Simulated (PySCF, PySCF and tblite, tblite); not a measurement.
# C₁₀H₁₂: conformers and averaged spectra, part 2 of 2

PySCF and tblite. Atoms count from 0. The steps go on from the part before.

## 7. Single-point energy, conformer 1: PBE/6-31+G* in dimethylsulfoxide

The job: settings as JSON, then the geometry in Å.

```
{"job": {"xc": "PBE", "basis": "6-31+G*", "solvent": "dimethylsulfoxide", "kind": "sp"}, "charge": 0, "multiplicity": 1}
C      0.793921     2.903288    -1.302829
C      0.237500     1.959911    -0.802258
C     -0.449365     0.856115    -0.226236
C      0.186668    -0.076322     0.496007
C      1.677825    -0.030258     0.720684
C      2.422217    -0.787391    -0.386057
C     -0.533414    -1.255500     1.096001
C     -1.907496    -1.452059     0.522032
C     -2.534345    -0.526125    -0.186295
C     -1.939351     0.817518    -0.490085
H      1.290095     3.728420    -1.739389
H      2.020639     1.009101     0.731859
H      1.920147    -0.478657     1.689435
H      2.110330    -1.832099    -0.412662
H      2.210967    -0.336721    -1.356200
H      3.496864    -0.748207    -0.207063
H      0.061625    -2.164804     0.945654
H     -0.609972    -1.116504     2.183684
H     -2.370149    -2.412959     0.723788
H     -3.528207    -0.703349    -0.584898
H     -2.434878     1.584412     0.120253
H     -2.132031     1.081576    -1.536275
```

Output:

```text
coarse grid: 18304 points
cycle   1  E = -387.6466503197  dE =  1.094e+00  |g| = 6.856e-01  |ddm| = 7.198e+01
cycle   2  E = -387.5409763995  dE =  1.057e-01  |g| = 9.107e-01  |ddm| = 3.416e+01
cycle   3  E = -387.7817562524  dE = -2.408e-01  |g| = 1.058e-01  |ddm| = 2.701e+01
cycle   4  E = -387.7830027963  dE = -1.247e-03  |g| = 8.103e-02  |ddm| = 1.112e+00
cycle   5  E = -387.7847612577  dE = -1.758e-03  |g| = 1.805e-02  |ddm| = 3.729e-01
cycle   6  E = -387.7848301802  dE = -6.892e-05  |g| = 8.581e-03  |ddm| = 1.749e-01
cycle   7  E = -387.7848475125  dE = -1.733e-05  |g| = 3.706e-03  |ddm| = 6.988e-02
cycle   8  E = -387.7848510288  dE = -3.516e-06  |g| = 4.376e-04  |ddm| = 2.082e-02
final grid: 176544 points
cycle   9  E = -387.6747652218  dE = -6.185e-05  |g| = 1.548e-02  |ddm| = 1.512e+00
cycle  10  E = -387.6746967429  dE =  6.848e-05  |g| = 2.194e-02  |ddm| = 4.006e-01
cycle  11  E = -387.6748285947  dE = -1.319e-04  |g| = 4.070e-03  |ddm| = 2.544e-01
cycle  12  E = -387.6748332969  dE = -4.702e-06  |g| = 1.026e-03  |ddm| = 3.240e-02
cycle  13  E = -387.6748335519  dE = -2.549e-07  |g| = 2.856e-04  |ddm| = 6.042e-03
cycle  14  E = -387.6748335705  dE = -1.864e-08  |g| = 1.278e-04  |ddm| = 2.824e-03
cycle  15  E = -387.6748335744  dE = -3.928e-09  |g| = 3.115e-05  |ddm| = 6.035e-04
cycle  16  E = -387.6748335747  dE = -2.506e-10  |g| = 7.670e-06  |ddm| = 2.508e-04
converged SCF energy = -387.6748335747
```

Run time: 59 s. Hardware: 1 thread of Intel Xeon at 2.50GHz, shared host; peak memory 0.98 GiB.

This run: HOMO -5.39 eV, LUMO -1.39 eV; dipole 1.44 D.

## 8. The ensemble: properties at X3LYP/pcSseg-1 in dimethylsulfoxide

The job: settings as JSON, then the geometry in Å.

```
{"job": {"study": "conf", "smiles": "C#CC1=C(CC)CC=CC1", "search": {"seed": 384, "n_embed": 60, "ff_keep": 14, "window": 1.5, "nmax": 4, "temps": [250, 298.15, 350, 450, 600], "t_ref": 298.15, "order": 0.001, "w0": 100.0}, "level": {"nmr": {"xc": "X3LYP", "basis": "pcSseg-1", "solvent": "dimethylsulfoxide", "grid": 1}, "sp": {"xc": "PBE", "basis": "6-31+G*", "solvent": "dimethylsulfoxide"}, "alter": {"geometry": "GFN1-xTB"}, "change": "X3LYP/pcSseg-1; solvent dimethylsulfoxide; energies PBE/6-31+G*; grid level 1; GFN1-xTB geometries", "top": 4}, "kind": "conf"}, "charge": 0, "multiplicity": 1}
C      0.793921     2.903288    -1.302829
C      0.237500     1.959911    -0.802258
C     -0.449365     0.856115    -0.226236
C      0.186668    -0.076322     0.496007
C      1.677825    -0.030258     0.720684
C      2.422217    -0.787391    -0.386057
C     -0.533414    -1.255500     1.096001
C     -1.907496    -1.452059     0.522032
C     -2.534345    -0.526125    -0.186295
C     -1.939351     0.817518    -0.490085
H      1.290095     3.728420    -1.739389
H      2.020639     1.009101     0.731859
H      1.920147    -0.478657     1.689435
H      2.110330    -1.832099    -0.412662
H      2.210967    -0.336721    -1.356200
H      3.496864    -0.748207    -0.207063
H      0.061625    -2.164804     0.945654
H     -0.609972    -1.116504     2.183684
H     -2.370149    -2.412959     0.723788
H     -3.528207    -0.703349    -0.584898
H     -2.434878     1.584412     0.120253
H     -2.132031     1.081576    -1.536275
```

Output:

```text
conformer  sym    E(xTB)   E(DFT)   G(298.15 K)  weight  dipole/D
    1     C1      0.000    0.000    0.000   1.0000    1.443

mean shielding (ppm) by class
class atoms           250 K   298.15 K      350 K      450 K      600 K
  0 C  0             94.694     94.694     94.694     94.694     94.694
  1 C  1             93.657     93.657     93.657     93.657     93.657
  2 C  2             65.345     65.345     65.345     65.345     65.345
  3 C  3             17.693     17.693     17.693     17.693     17.693
  4 C  4             147.11     147.11     147.11     147.11     147.11
  5 C  5            166.558    166.558    166.558    166.558    166.558
  6 C  6            146.607    146.607    146.607    146.607    146.607
  7 C  7             48.338     48.338     48.338     48.338     48.338
  8 C  8             48.295     48.295     48.295     48.295     48.295
  9 C  9            145.314    145.314    145.314    145.314    145.314
 10 H  10            28.439     28.439     28.439     28.439     28.439
 11 H  11,12         29.274     29.274     29.274     29.274     29.274
 12 H  13,14,15      30.581     30.581     30.581     30.581     30.581
 13 H  16,17         28.651     28.651     28.651     28.651     28.651
 14 H  18            25.625     25.625     25.625     25.625     25.625
 15 H  19            25.624     25.624     25.624     25.624     25.624
 16 H  20,21         28.707     28.707     28.707     28.707     28.707
```

It took 2.5 min on 1 thread of Intel Xeon at 2.50GHz, shared host. This counts the runs that the step sums up.

Against the first level, at 298 K (shieldings, ppm; largest changes first):

| atoms | WP04/pcSseg-1 in water | X3LYP/pcSseg-1 in dimethylsulfoxide | change |
| --- | --- | --- | --- |
| C5 | 158.6 | 166.6 | +8.0 |
| C6 | 139.9 | 146.6 | +6.7 |
| C4 | 140.5 | 147.1 | +6.6 |
| C9 | 138.8 | 145.3 | +6.6 |
| C2 | 59.4 | 65.3 | +5.9 |
| C7 | 43.5 | 48.3 | +4.8 |
| C8 | 43.5 | 48.3 | +4.8 |
| C3 | 12.9 | 17.7 | +4.8 |
| C0 | 92.5 | 94.7 | +2.2 |
| C1 | 92.4 | 93.7 | +1.2 |

Weights: from B3LYP/def2-SVP in water energies 1: 100 %; from PBE/6-31+G* in dimethylsulfoxide energies 1: 100 % (with a dispersion term where the level has one and the same thermal terms, so they don't follow from the SCF energies alone). Times: 3.5 min and 2.5 min.

## 9. Summary of results

What follows sums up all 2 parts.

| quantity | value |
| --- | --- |
| conformers | 1; the first in weight is no. 1 (C1), 100 % at 298 K |
| root-mean-square dipole | 1.30 D |
| averaged ¹³C shifts (WP04/pcSseg-1 in water) | 163.1, 132.5, 132.5, 116.6, 83.5, 83.5, 37.2, 36.1, 35.5, 17.4 ppm |
| averaged ¹H shifts (WP04/pcSseg-1 in water) | 5.83, 5.82, 2.99, 2.97, 2.95, 2.38, 1.09 ppm |

**Reading.** The search found one conformer in the window, so the averages are its own values. Between WP04/pcSseg-1 in water and X3LYP/pcSseg-1 in dimethylsulfoxide, C5 changes most, by 8.0 ppm of raw shielding (the geometries differ too).
